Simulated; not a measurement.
# TaCoS3: a trial structure relaxed

Aim: relax a trial structure of TaCoS3 and see where it ends.

Method: DFT PBE, scalar-relativistic, plane waves, PAW.

**1. The starting structure**

It takes space group P-62m (No. 189, hexagonal). Conventional cell: a = 4.449 Å, b = 4.449 Å, c = 5.577 Å, α = 90.00°, β = 90.00°, γ = 120.00°. Ta (site symmetry -62m) has 6 S at 2.20 to 2.25 Å as nearest neighbours. Co (site symmetry -62m) has 2 Ta at 2.79 Å as nearest neighbours. Around S (site symmetry m2m) lie 2 Ta at 2.20 to 2.25 Å and 4 S at 2.23 Å.

As a file:

```cif
data_structure
_symmetry_space_group_name_H-M 'P-62m'
_symmetry_Int_Tables_number 189
_cell_length_a 4.4490
_cell_length_b 4.4490
_cell_length_c 5.5770
_cell_angle_alpha 90.000
_cell_angle_beta 90.000
_cell_angle_gamma 120.000
_cell_volume 95.60
loop_
_atom_site_label
_atom_site_type_symbol
_atom_site_symmetry_multiplicity
_atom_site_Wyckoff_symbol
_atom_site_fract_x
_atom_site_fract_y
_atom_site_fract_z
_atom_site_occupancy
Ta1 Ta 1 b 0.00000 0.00000 0.50000 1
Co1 Co 1 a 0.00000 0.00000 0.00000 1
S1 S 3 g 0.50621 0.00000 0.50000 1
```

The cell is invented: random cell by space group and Wyckoff sites (P-62m, No. 189). Its size is a rough estimate.

**2. A first look at the guess**

input.yaml

```yaml
crystal:
  lattice:
    - [4.44901633, 0.0, 0.0]
    - [-2.22450816, 3.85296116, 0.0]
    - [0.0, 0.0, 5.57698206]
  atoms:
    - { symbol: Ta, position: [0.0, 0.0, 0.5] }
    - { symbol: Co, position: [0.0, 0.0, 0.0], spin: 3.0 }
    - { symbol: S, position: [0.50621383, 0.0, 0.5] }
    - { symbol: S, position: [0.0, 0.50621383, 0.5] }
    - { symbol: S, position: [0.49378617, 0.49378617, 0.5] }
basis:
  ecutwfc: 420
kpoints:
  mp_grid: { grid: [6, 6, 4] }
hamiltonian:
  xc: pbe
scf:
  occupations: { method: gaussian, width: 0.1 }
  lower_state_search: "off"
output:
  forces: true
  stress: true
  eigenvalues: true
  populations: true
magnetization:
  spin_polarized: true
```

The run is started by

```sh
$ dft run input.yaml --threads 1 --pin off --max-ram 2560MiB --backend cpu --events-out ev --progress --plain --runs-dir out
```

The log of the run, shortened:

```text
[...]
SCF converged after 26 iterations
Magnetization: 2.0120 μB (25.0060 up, 22.9940 down)
Absolute magnetization: 2.2635 μB (∫|ρ↑−ρ↓|, with the PAW one-centre terms)
Spin contamination: 0.1416 ħ² per cell (⟨S²⟩ above its minimum at these occupations)
Per-site moments (μB) at R_I (Å): [(-0.03229684652450537, 0.9062058772893933), (2.0204125087260723, 1.150252549875), (0.00046605577297448015, 0.9062058772893933), (0.000466055772974346, 0.9062058772893935), (0.0004660557729741586, 0.9062058772893933)]
Free energy (F): -17755.311637 eV
[...]
E sigma→0 (E₀):  -17755.286173 eV
Entropy (-TS):   -0.050928 eV (-10.186 meV/atom)
Fermi energy:    10.141392 eV
[...]
--- Forces (eV/Å), atoms counted from 1 ---
  atom   1  Ta    -0.00000000     0.00000000     0.00000000
  atom   2  Co     0.00000000    -0.00000000     0.00000000
  atom   3  S     -0.59119872     0.00000000    -0.00000000
  atom   4  S      0.29559936    -0.51199311     0.00000000
  atom   5  S      0.29559936     0.51199311     0.00000000
[...]
--- Stress (GPa, compression-positive) ---
       68.892239      -0.000000       0.000000
       -0.000000      68.892239      -0.000000
        0.000000      -0.000000      -7.048281
  P = ⅓ Tr σ = 43.5787 GPa (435.787 kbar)
--- Band table (eV; the first three rows and the last of 42) ---
[...]
--- Löwdin populations: 5 sites ---
  site symbol       q [e]    m [muB]
     0     Ta     13.2233    -0.0788
     1     Co     16.7507     2.1478
     2      S      5.7735    -0.0027
     3      S      5.7735    -0.0027
     4      S      5.7735    -0.0027
  spilling = 0.014699 (of n_electrons = 48.000000)
```

It took 7.8 s on 1 thread of AMD EPYC 9R45 (Zen 5), shared host; peak memory 0.49 GiB.

Site by site:

```
atom  moment in the atom's sphere (μB)  Löwdin electrons
 Ta1                             -0.03             13.22
 Co2                              2.02             16.75
  S3                              0.00              5.77
  S4                              0.00              5.77
  S5                              0.00              5.77
```

The Löwdin counts miss 0.71 of the 48 electrons, which the atomic orbitals do not span, so they are no charges.

Read-out: pressure 43.6 GPa, largest force 0.59 eV/Å, gap on this mesh none (metal). A guess like this is first relaxed loosely on the coarse mesh.

**3. A loose first relaxation**

input.yaml, as its differences from that of step 2:

```diff
@@ -27 +27,6 @@
   spin_polarized: true
+relax:
+  adjacent_minimum: "off"
+  f_tol: 0.04
+  max_steps: 70
+  cell: { stress_tol: 0.4 }
```

The run is started by

```sh
$ dft run input.yaml --threads 1 --pin off --max-ram 2560MiB --backend cpu --events-out ev --progress --plain --runs-dir out
```

The log of the run:

```text
Warning: RAYON_NUM_THREADS=1 ignored (pool sized by the plan → 1); use --threads N
Engine: dft, x86_64-unknown-linux-gnu
Pseudopotentials: kind: paw
Pseudopotential: Ta, paw, valence charge 13, recommended cutoff 420 eV (normal), Ta.paw
Pseudopotential: Co, paw, valence charge 17, recommended cutoff 420 eV (normal), Co.paw
Pseudopotential: S, paw, valence charge 6, recommended cutoff 420 eV (normal), S.paw
Functional definition: PBE
  parameter kappa = 0.804
  parameter beta = 0.06672455060314922
  exchange = pbe_x(kappa = kappa, mu = beta*pi^2/3)
  correlation = pbe_c(beta = beta)
Crystal: 5 atoms, lattice volume = 95.600 Å³
Basis set: ecut = 420 eV, 1873 PW (Γ), exchange–correlation on 60×60×80 points (8 copies of the dense FFT grid, shifted against one another)
Bands: 31, of which v1, the nominal top of the filled ones, is band 24 counted from 1 (23 counted from 0)
Symmetry: 12 space group operations
Space group: P-62m (ITA 189), of the structure as read, at distance tolerance 4.6e-5 Å
Magnetic group: BNS 189.221 (UNI 1451), of the structure as read, at distance tolerance 4.6e-5 Å
k-points: 21 of 144 (time reversal used)
Non-local potential: Ta, projectors of the file, l = 0: 3, l = 1: 2, l = 2: 2, l = 3: 1
Non-local potential: Co, projectors of the file, l = 0: 3, l = 1: 2, l = 2: 3, l = 3: 1
Non-local potential: S, projectors of the file, l = 0: 2, l = 1: 2, l = 2: 2
PAW form: soft (Blöchl's): semilocal exchange-correlation on the pseudo side does not see the compensation charge
PAW one-centre angular grid: Ta, 590 points (default); XC on 64 Gauss nodes
PAW one-centre angular grid: Co, 590 points (default); XC on 64 Gauss nodes
PAW one-centre angular grid: S, 110 points (default); XC on 64 Gauss nodes
Initial density: superposition of atomic densities (chi_scale 0.1, normalization cell, long waves kept (reshape's long-wave potential 0.02 eV rms))
Starting moments: Σ|m| = 3 μB on 1 of 5 sites
Initial wavefunctions: pseudopotential atomic-orbital guess
Functional: x = pbe(κ = 0.804, μ = 0.2195149727645171), c = pbe(β = 0.06672455060314922)
SCF iter   1: F=—  HF=-17759.135992 eV  |F-HF|=—  |Δ(HF+E_count)|=         —  Δρ=1.75e-1 (↑5.51e-2 ↓1.75e-1)  dr2=6.99e1  dr2_m=3.82e0  M=4.423 μB ∫|m|=4.623 μB  β_m=0.30  ethr=3.10e-3  ⟨swp⟩=6.7  Hψ=6111  notcnv=0
preconditioner: auto → Kerker (q_TF=auto, 2.432 Å⁻¹)  [metal: Δε(μ)=0.003 eV  Ē_g=8.466 eV  σ=0.100 eV  W_gap=0.02  n_scr=22 (ndim 8)  ℏωp=21.5 eV  f_vac=0.069  D(μ)=3.67/eV (n_scr^D=22)]
spin=Collinear: Kerker preconditioning applied to the charge; magnetization (m = ρ↑ − ρ↓) channel mixes plain (no charge-response kernel on spin).
SCF iter   2: F=—  HF=-17762.133797 eV  |F-HF|=—  |Δ(HF+E_count)|=    3.00e0  Δρ=3.13e-1 (↑3.50e-2 ↓3.13e-1)  dr2=8.74e1  dr2_m=1.90e1  M=0.164 μB ∫|m|=0.321 μB  β_m=0.30  ethr=3.10e-3  ⟨swp⟩=3.7  Hψ=3541  notcnv=0  defer=44
SCF iter   3: F=—  HF=-17755.748459 eV  |F-HF|=—  |Δ(HF+E_count)|=    6.39e0  Δρ=3.67e-2 (↑3.65e-2 ↓3.67e-2)  dr2=5.71e0  dr2_m=4.40e-1  M=2.942 μB ∫|m|=3.035 μB  β_m=0.30  ethr=3.10e-3  ⟨swp⟩=3.2  Hψ=3226  notcnv=0  defer=70
SCF iter   4: F=—  HF=-17755.263252 eV  |F-HF|=—  |Δ(HF+E_count)|=   4.85e-1  Δρ=8.88e-2 (↑3.60e-2 ↓8.88e-2)  dr2=2.79e0  dr2_m=3.19e0  M=1.786 μB ∫|m|=2.168 μB  β_m=0.30  ethr=3.10e-3  ⟨swp⟩=2.5  Hψ=1929  notcnv=0  defer=53
SCF iter   5: F=—  HF=-17755.111061 eV  |F-HF|=—  |Δ(HF+E_count)|=   1.52e-1  Δρ=4.16e-2 (↑4.16e-2 ↓2.43e-2)  dr2=6.98e-1  dr2_m=9.06e-1  M=2.552 μB ∫|m|=2.732 μB  β_m=0.30  ethr=3.10e-3  ⟨swp⟩=2.0  Hψ=1835  notcnv=0  defer=55
SCF iter   6: F=—  HF=-17755.267169 eV  |F-HF|=—  |Δ(HF+E_count)|=   1.56e-1  Δρ=9.42e-2 (↑2.97e-2 ↓9.42e-2)  dr2=4.64e0  dr2_m=3.31e0  M=1.456 μB ∫|m|=1.992 μB  β_m=0.30  ethr=1.45e-3  ⟨swp⟩=2.2  Hψ=1915  notcnv=0  defer=56
SCF iter   7: F=—  HF=-17755.157121 eV  |F-HF|=—  |Δ(HF+E_count)|=   1.10e-1  Δρ=3.82e-2 (↑3.82e-2 ↓2.02e-2)  dr2=1.94e0  dr2_m=3.07e-1  M=2.638 μB ∫|m|=2.867 μB  β_m=0.30  ethr=1.45e-3  ⟨swp⟩=2.1  Hψ=1992  notcnv=0  defer=53
SCF iter   8: F=—  HF=-17755.126772 eV  |F-HF|=—  |Δ(HF+E_count)|=   3.03e-2  Δρ=3.37e-2 (↑3.37e-2 ↓2.89e-2)  dr2=7.81e-2  dr2_m=8.23e-1  M=2.288 μB ∫|m|=2.548 μB  β_m=0.30  ethr=1.45e-3  ⟨swp⟩=2.0  Hψ=1644  notcnv=0  defer=54
SCF iter   9: F=—  HF=-17755.196736 eV  |F-HF|=—  |Δ(HF+E_count)|=   7.00e-2  Δρ=3.90e-2 (↑2.56e-2 ↓3.90e-2)  dr2=2.02e-1  dr2_m=8.83e-1  M=1.994 μB ∫|m|=2.360 μB  β_m=0.30  ethr=1.63e-4  ⟨swp⟩=2.0  Hψ=1638  notcnv=0  defer=50
SCF iter  10: F=—  HF=-17755.241361 eV  |F-HF|=—  |Δ(HF+E_count)|=   4.46e-2  Δρ=3.22e-2 (↑1.80e-2 ↓3.22e-2)  dr2=2.23e-1  dr2_m=5.44e-1  M=1.945 μB ∫|m|=2.316 μB  β_m=0.30  ethr=1.63e-4  ⟨swp⟩=1.9  Hψ=1520  notcnv=0  defer=50
Mixer restart at iter 10: flushing history
spin-set hold released at iteration 10 (the charge has settled, or the pull on large starting moments outlasts its swing): the magnetisation degrees of freedom join the quasi-Newton model from the next iteration; the mixer history was flushed
SCF iter  11: F=—  HF=-17755.292130 eV  |F-HF|=—  |Δ(HF+E_count)|=   5.08e-2  Δρ=1.76e-2 (↑1.71e-2 ↓1.76e-2)  dr2=9.63e-1  dr2_m=2.42e-2  M=2.444 μB ∫|m|=2.668 μB  β_m=0.28  ethr=1.63e-4  ⟨swp⟩=2.0  Hψ=1892  notcnv=0  defer=52
SCF iter  12: F=—  HF=-17755.355390 eV  |F-HF|=—  |Δ(HF+E_count)|=   6.33e-2  Δρ=5.94e-2 (↑1.03e-2 ↓5.94e-2)  dr2=2.55e0  dr2_m=1.02e0  M=1.508 μB ∫|m|=2.024 μB  β_m=0.03  ethr=1.63e-4  ⟨swp⟩=2.0  Hψ=2631  notcnv=0  defer=50  recentre
SCF iter  13: F=—  HF=-17755.271889 eV  |F-HF|=—  |Δ(HF+E_count)|=   8.35e-2  Δρ=1.40e-2 (↑1.33e-2 ↓1.40e-2)  dr2=7.92e-3  dr2_m=1.60e-1  M=2.041 μB ∫|m|=2.359 μB  β_m=0.32  ethr=1.63e-4  ⟨swp⟩=2.0  Hψ=1921  notcnv=0  defer=50
SCF iter  14: F=—  HF=-17755.297195 eV  |F-HF|=—  |Δ(HF+E_count)|=   2.53e-2  Δρ=1.30e-2 (↑6.12e-3 ↓1.30e-2)  dr2=4.99e-2  dr2_m=7.91e-2  M=1.925 μB ∫|m|=2.269 μB  β_m=0.46  ethr=1.65e-5  ⟨swp⟩=2.0  Hψ=2114  notcnv=0  defer=50
SCF iter  15: F=—  HF=-17755.313048 eV  |F-HF|=—  |Δ(HF+E_count)|=   1.59e-2  Δρ=1.28e-2 (↑2.15e-3 ↓1.28e-2)  dr2=2.10e-1  dr2_m=3.13e-2  M=2.124 μB ∫|m|=2.386 μB  β_m=0.73  ethr=1.65e-5  ⟨swp⟩=2.1  Hψ=2355  notcnv=0  defer=50
SCF iter  16: F=—  HF=-17755.319154 eV  |F-HF|=—  |Δ(HF+E_count)|=   6.11e-3  Δρ=1.79e-2 (↑2.48e-3 ↓1.79e-2)  dr2=3.82e-1  dr2_m=6.15e-2  M=2.203 μB ∫|m|=2.436 μB  β_m=0.73  ethr=1.65e-5  ⟨swp⟩=2.1  Hψ=1665  notcnv=0  defer=50
SCF iter  17: F=—  HF=-17755.311729 eV  |F-HF|=—  |Δ(HF+E_count)|=   7.42e-3  Δρ=2.53e-3 (↑2.42e-4 ↓2.53e-3)  dr2=2.13e-3  dr2_m=1.45e-3  M=1.985 μB ∫|m|=2.255 μB  β_m=0.67  ethr=1.65e-5  ⟨swp⟩=2.0  Hψ=1634  notcnv=0  defer=50
SCF iter  18: F=—  HF=-17755.311721 eV  |F-HF|=—  |Δ(HF+E_count)|=   8.41e-6  Δρ=1.95e-3 (↑3.60e-4 ↓1.95e-3)  dr2=4.59e-3  dr2_m=9.15e-4  M=2.029 μB ∫|m|=2.279 μB  β_m=0.67  ethr=4.44e-6  ⟨swp⟩=1.2  Hψ=1456  notcnv=0  defer=49
SCF iter  19: F=—  HF=-17755.311667 eV  |F-HF|=—  |Δ(HF+E_count)|=   5.36e-5  Δρ=1.34e-3 (↑2.40e-4 ↓1.34e-3)  dr2=2.36e-3  dr2_m=4.00e-4  M=2.026 μB ∫|m|=2.275 μB  β_m=0.50  ethr=4.44e-6  ⟨swp⟩=1.0  Hψ=1251  notcnv=0  defer=49
SCF iter  20: F=—  HF=-17755.311640 eV  |F-HF|=—  |Δ(HF+E_count)|=   2.68e-5  Δρ=8.15e-4 (↑1.34e-4 ↓8.15e-4)  dr2=8.99e-4  dr2_m=1.28e-4  M=2.023 μB ∫|m|=2.271 μB  β_m=0.51  ethr=4.44e-6  ⟨swp⟩=1.0  Hψ=1251  notcnv=0  defer=49
SCF iter  21: F=—  HF=-17755.311629 eV  |F-HF|=—  |Δ(HF+E_count)|=   1.11e-5  Δρ=2.06e-4 (↑3.30e-5 ↓2.06e-4)  dr2=4.81e-5  dr2_m=7.89e-6  M=2.015 μB ∫|m|=2.265 μB  β_m=0.75  ethr=1.87e-6  ⟨swp⟩=1.0  Hψ=1270  notcnv=0  defer=49
SCF iter  22: F=—  HF=-17755.311636 eV  |F-HF|=—  |Δ(HF+E_count)|=   7.17e-6  Δρ=8.78e-5 (↑1.62e-5 ↓8.78e-5)  dr2=9.94e-6  dr2_m=1.36e-6  M=2.013 μB ∫|m|=2.264 μB  β_m=0.88  ethr=1.00e-7  ⟨swp⟩=1.2  Hψ=1290  notcnv=0  defer=49
SCF iter  23: F=—  HF=-17755.311637 eV  |F-HF|=—  |Δ(HF+E_count)|=   4.30e-7  Δρ=5.39e-5 (↑6.59e-6 ↓5.39e-5)  dr2=2.86e-6  dr2_m=6.05e-7  M=2.011 μB ∫|m|=2.263 μB  β_m=0.94  ethr=2.07e-8  ⟨swp⟩=1.3  Hψ=1265  notcnv=0  defer=49
SCF iter  24: F=—  HF=-17755.311637 eV  |F-HF|=—  |Δ(HF+E_count)|=   3.41e-7  Δρ=9.89e-5 (↑1.43e-5 ↓9.89e-5)  dr2=1.15e-5  dr2_m=1.82e-6  M=2.013 μB ∫|m|=2.264 μB  β_m=0.58  ethr=5.96e-9  ⟨swp⟩=2.0  Hψ=1395  notcnv=0  defer=49  recentre
SCF iter  25: F=—  HF=-17755.311637 eV  |F-HF|=—  |Δ(HF+E_count)|=   2.41e-7  Δρ=1.03e-5 (↑1.46e-6 ↓1.03e-5)  dr2=1.20e-7  dr2_m=2.03e-8  M=2.012 μB ∫|m|=2.263 μB  β_m=0.39  ethr=5.96e-9  ⟨swp⟩=1.5  Hψ=1288  notcnv=0  defer=49
SCF iter  26: F=-17755.311637 eV  HF=-17755.311637 eV  |F-HF|=9.64e-10  |Δ(HF+E_count)|=   1.69e-9  Δρ=1.26e-6 (↑5.01e-7 ↓1.26e-6)  dr2=1.95e-9  dr2_m=4.83e-10  M=2.012 μB ∫|m|=2.263 μB  ethr=2.08e-10  ⟨swp⟩=9.3  Hψ=4582  notcnv=0
SCF 1 converged in 26 iterations: F = -17755.311637 eV  dr2 = 1.95e-9
relax step   1: F+E_penalty+E_count = -17755.31163686 eV  Δ(F+E_penalty+E_count) = +0.000e0 eV  max|allowed force component| = 5.912e-1 eV/Å  Δτ_max = 0.0000 Å  P = +43.579 GPa  Ω = 95.600 Å³  (26 SCF iters, dr2 threshold 1.00e-7 eV, accepted)
[... from here on, the SCF cycles and remarks between the steps are left out ...]
relax step   2: F+E_penalty+E_count = -17758.42613175 eV  Δ(F+E_penalty+E_count) = -3.114e0 eV  max|allowed force component| = 2.668e-1 eV/Å  Δτ_max = 0.0087 Å  P = +22.103 GPa  Ω = 104.017 Å³  energy of the carried Pulay correction = -2.458e-3 eV  (15 SCF iters, dr2 threshold 5.00e-7 eV, accepted)
relax step   3: F+E_penalty+E_count = -17760.13750573 eV  Δ(F+E_penalty+E_count) = -1.711e0 eV  max|allowed force component| = 8.572e-2 eV/Å  Δτ_max = 0.0070 Å  P = +8.519 GPa  Ω = 109.915 Å³  energy of the carried Pulay correction = -4.062e-3 eV  (14 SCF iters, dr2 threshold 5.00e-7 eV, accepted)
relax step   4: F+E_penalty+E_count = -17760.73342803 eV  Δ(F+E_penalty+E_count) = -5.959e-1 eV  max|allowed force component| = 3.029e-2 eV/Å  Δτ_max = 0.0034 Å  P = +3.228 GPa  Ω = 110.400 Å³  energy of the carried Pulay correction = -4.189e-3 eV  (14 SCF iters, dr2 threshold 5.00e-7 eV, accepted)
relax step   5: F+E_penalty+E_count = -17760.81444835 eV  Δ(F+E_penalty+E_count) = -8.102e-2 eV  max|allowed force component| = 3.382e-3 eV/Å  Δτ_max = 0.0037 Å  P = -3.489 GPa  Ω = 116.640 Å³  energy of the carried Pulay correction = -5.782e-3 eV  (14 SCF iters, dr2 threshold 5.00e-7 eV, accepted)
relax step   6: F+E_penalty+E_count = -17760.84299242 eV  Δ(F+E_penalty+E_count) = -2.854e-2 eV  max|allowed force component| = 4.463e-3 eV/Å  Δτ_max = 0.0005 Å  P = +1.330 GPa  Ω = 107.923 Å³  energy of the carried Pulay correction = -3.530e-3 eV  (15 SCF iters, dr2 threshold 5.00e-7 eV, accepted)
relax step   7: F+E_penalty+E_count = -17760.87868831 eV  Δ(F+E_penalty+E_count) = -3.570e-2 eV  max|allowed force component| = 3.809e-3 eV/Å  Δτ_max = 0.0009 Å  P = +0.106 GPa  Ω = 110.693 Å³  energy of the carried Pulay correction = -4.266e-3 eV  (11 SCF iters, dr2 threshold 5.00e-7 eV, accepted)
relax step   8: F+E_penalty+E_count = -17760.95468622 eV  Δ(F+E_penalty+E_count) = -7.600e-2 eV  max|allowed force component| = 3.902e-3 eV/Å  Δτ_max = 0.0000 Å  P = +1.226 GPa  Ω = 110.693 Å³  stress off target by 1.74e0 GPa  SCF on the basis re-selected at this cell (its energy is not comparable with the rows above)  (14 SCF iters)
relax step   9: F+E_penalty+E_count = -17760.96226741 eV  Δ(F+E_penalty+E_count) = -7.581e-3 eV  max|allowed force component| = 6.680e-4 eV/Å  Δτ_max = 0.0006 Å  P = +0.168 GPa  Ω = 112.008 Å³  energy of the carried Pulay correction = -2.657e-4 eV  (11 SCF iters, dr2 threshold 5.00e-7 eV, accepted)
relax step  10: F+E_penalty+E_count = -17760.96251629 eV  Δ(F+E_penalty+E_count) = -2.489e-4 eV  max|allowed force component| = 6.676e-4 eV/Å  Δτ_max = 0.0000 Å  P = +0.165 GPa  Ω = 112.008 Å³  stress off target by 2.24e-1 GPa  SCF on the basis re-selected at this cell (its energy is not comparable with the rows above)  (5 SCF iters)
basis re-selected at this cell: Δ(F+E_penalty+E_count) = -2.489e-4 eV, ΔP = -0.003 GPa vs the last step (what re-selecting the basis moved, of the pressure what is left beyond the Pulay correction that the steps carried, after the strain that the cell walked since its last selection, with what the two solves' SCF thresholds leave and, on support functions, any second-order correction that the steps lacked; it is no measure of the basis error at this ecutwfc). This SCF's stress stands 2.24e-1 GPa from its target on what of the cell is left free (relax.cell.stress_tol is 4.00e-1 GPa) and its largest allowed force component is 6.68e-4 eV/Å (relax.f_tol is 4.00e-2 eV/Å): within both
SCF converged after 5 iterations
Magnetization: 1.5453 μB (24.7727 up, 23.2273 down)
Absolute magnetization: 2.0607 μB (∫|ρ↑−ρ↓|, with the PAW one-centre terms)
Spin contamination: 0.1360 ħ² per cell (⟨S²⟩ above its minimum at these occupations)
Per-site moments (μB) at R_I (Å): [(-0.12725607745924533, 1.002144489173353), (1.5833795259881422, 1.002144489173353), (-0.001236419762036807, 1.0622919186315145), (-0.0012364197620367663, 1.0622919186315147), (-0.0012364197620367305, 1.0622919186315147)]
Free energy (F): -17760.962516 eV
Harris-Foulkes:  -17760.962516 eV  (|F-HF|=1.50e-9)
Internal energy: -17760.914340 eV  (E = F + TS)
E sigma→0 (E₀):  -17760.938428 eV
Entropy (-TS):   -0.048176 eV (-9.635 meV/atom)
Fermi energy:    7.718325 eV
--- Per-component energies (eV) ---
  E_band       = -678.060879
  E_kinetic    = 1134.269361
  E_local      = -6341.150570  (includes V_loc(G=0)·N_el)
  E_nonlocal   = 568.045285
  E_hartree    = 2627.793214
  E_xc         = -663.129374
  E_vxc        = -663.932938  (∫ρ·V_xc dr)
  E_paw        = -11720.437572  (= ΣΔE_a)
  E_vpaw       = -630.882938  (= ΣTr[D̂ρ^β])
  E_aug_tail   = 0.000233  (compensation charges beyond the density's cutoff)
  E_ewald      = -3366.304917
  E_smearing   = -0.048176  (= −TS)
  E_closure    = -0.000000  (closes the sum)
  Σ components = -17760.962516   (vs F -17760.962516, Δ=0.00e0)
--- Forces (eV/Å), atoms counted from 1 ---
  atom   1  Ta    -0.00000000     0.00000000    -0.00000000
  atom   2  Co     0.00000000    -0.00000000     0.00000000
  atom   3  S     -0.00066765     0.00000000     0.00000000
  atom   4  S      0.00033382    -0.00057820    -0.00000000
  atom   5  S      0.00033382     0.00057820     0.00000000
  max |Σ_I F_I| component: 5.53e-18 eV/Å
--- Stress (GPa, compression-positive) ---
        0.224206      -0.000000       0.000000
       -0.000000       0.224206      -0.000000
        0.000000      -0.000000       0.047801
  P = ⅓ Tr σ = 0.1654 GPa (1.654 kbar)
--- Band table (eV; the first three rows and the last of 42) ---
  k-point 0 ↑: bands = ["-87.7184", "-61.1362", "-51.0512", "-51.0465", "-51.0465", "-27.7868", "-27.7868", "-27.3232", "-8.4308", "-4.4440", "-4.4440", "-0.1354", "1.7682", "1.7682", "3.0615", "3.4976", "4.9818", "4.9818", "5.8694", "5.8694", "5.9146", "6.3872", "6.3872", "8.2106", "8.4013", "8.6092", "8.6092", "8.8234", "8.8234", "10.5845", "10.5845"]
[... 3 lines left out ...]
--- Relaxed structure (8 steps of the walk, 8 accepted, 2 SCFs on fresh bases) ---
  F+E_penalty+E_count = -17760.96251629 eV   max|allowed force component| = 6.676e-4 eV/Å   (the final SCF, on the basis selected at the relaxed cell)
  cell:  # Å, volume = 112.0081 Å³
    - [5.1593040871433855, -3.347622854845868e-9, 2.5429001709842343e-18]
    - [-2.5796520406725665, 4.468088406988866, -1.2714500840632098e-18]
    - [3.18760543651092e-18, -5.7825860838596456e-33, 4.85888237174959]
  atoms:
    - { symbol: Ta, position: [-2.3016642274900158e-20, -1.435112072519067e-19, 0.5] }
    - { symbol: Co, position: [-2.30166422748997e-20, -1.4351120725190656e-19, 3.429073697729921e-35] }
    - { symbol: S, position: [0.5008526164422554, -1.0202435358616376e-19, 0.5] }
    - { symbol: S, position: [-5.58200693899731e-17, 0.5008526164422553, 0.5] }
    - { symbol: S, position: [0.4991473835577446, 0.4991473835577448, 0.5] }
--- Löwdin populations: 5 sites ---
  site symbol       q [e]    m [muB]
     0     Ta     12.7370    -0.1926
     1     Co     16.5905     1.7718
     2      S      6.1057    -0.0050
     3      S      6.1057    -0.0050
     4      S      6.1057    -0.0050
  spilling = 0.007400 (of n_electrons = 48.000000)
```

It took 55 s on 1 thread of AMD EPYC 9R45 (Zen 5), shared host; peak memory 0.54 GiB.

The steps of the relaxation:

```csv
step,energy from step 1 (eV/cell),largest force component (eV/Å),pressure (GPa),volume (Å³)
1,0.0000,0.5912,43.58,95.60
2,-3.1145,0.2668,22.10,104.02
3,-4.8259,0.0857,8.52,109.92
4,-5.4218,0.0303,3.23,110.40
5,-5.5028,0.0034,-3.49,116.64
6,-5.5314,0.0045,1.33,107.92
7,-5.5671,0.0038,0.11,110.69
8,-5.6430,0.0039,1.23,110.69
9,-5.6506,0.0007,0.17,112.01
10,-5.6509,0.0007,0.17,112.01
```

Step 1 is the start. Steps 8, 10 each repeat the geometry before them on a plane-wave basis chosen anew, so the energy can jump there without any move.

|  | before | after | change |
| --- | --- | --- | --- |
| a (Å) | 4.449 | 5.159 | +16.0 % |
| b (Å) | 4.449 | 5.159 | +16.0 % |
| c (Å) | 5.577 | 4.859 | -12.9 % |
| volume (Å³/atom) | 19.12 | 22.40 | +17.2 % |
| shortest distance (Å) | 2.197 | 2.429 | +10.6 % |
| space group (0.01 Å) | P-62m | P6/mmm | changed |

The run keeps the 12 symmetry operations of the start, so it could not have lowered the symmetry.

Site by site:

| atom | moment in the atom's sphere (μB) | Löwdin electrons |
| --- | --- | --- |
| Ta1 | -0.13 | 12.74 |
| Co2 | 1.58 | 16.59 |
| S3 | 0.00 | 6.11 |
| S4 | 0.00 | 6.11 |
| S5 | 0.00 | 6.11 |

The Löwdin counts miss 0.36 of the 48 electrons, which the atomic orbitals do not span, so they are no charges.

[end of part 1 of 2]
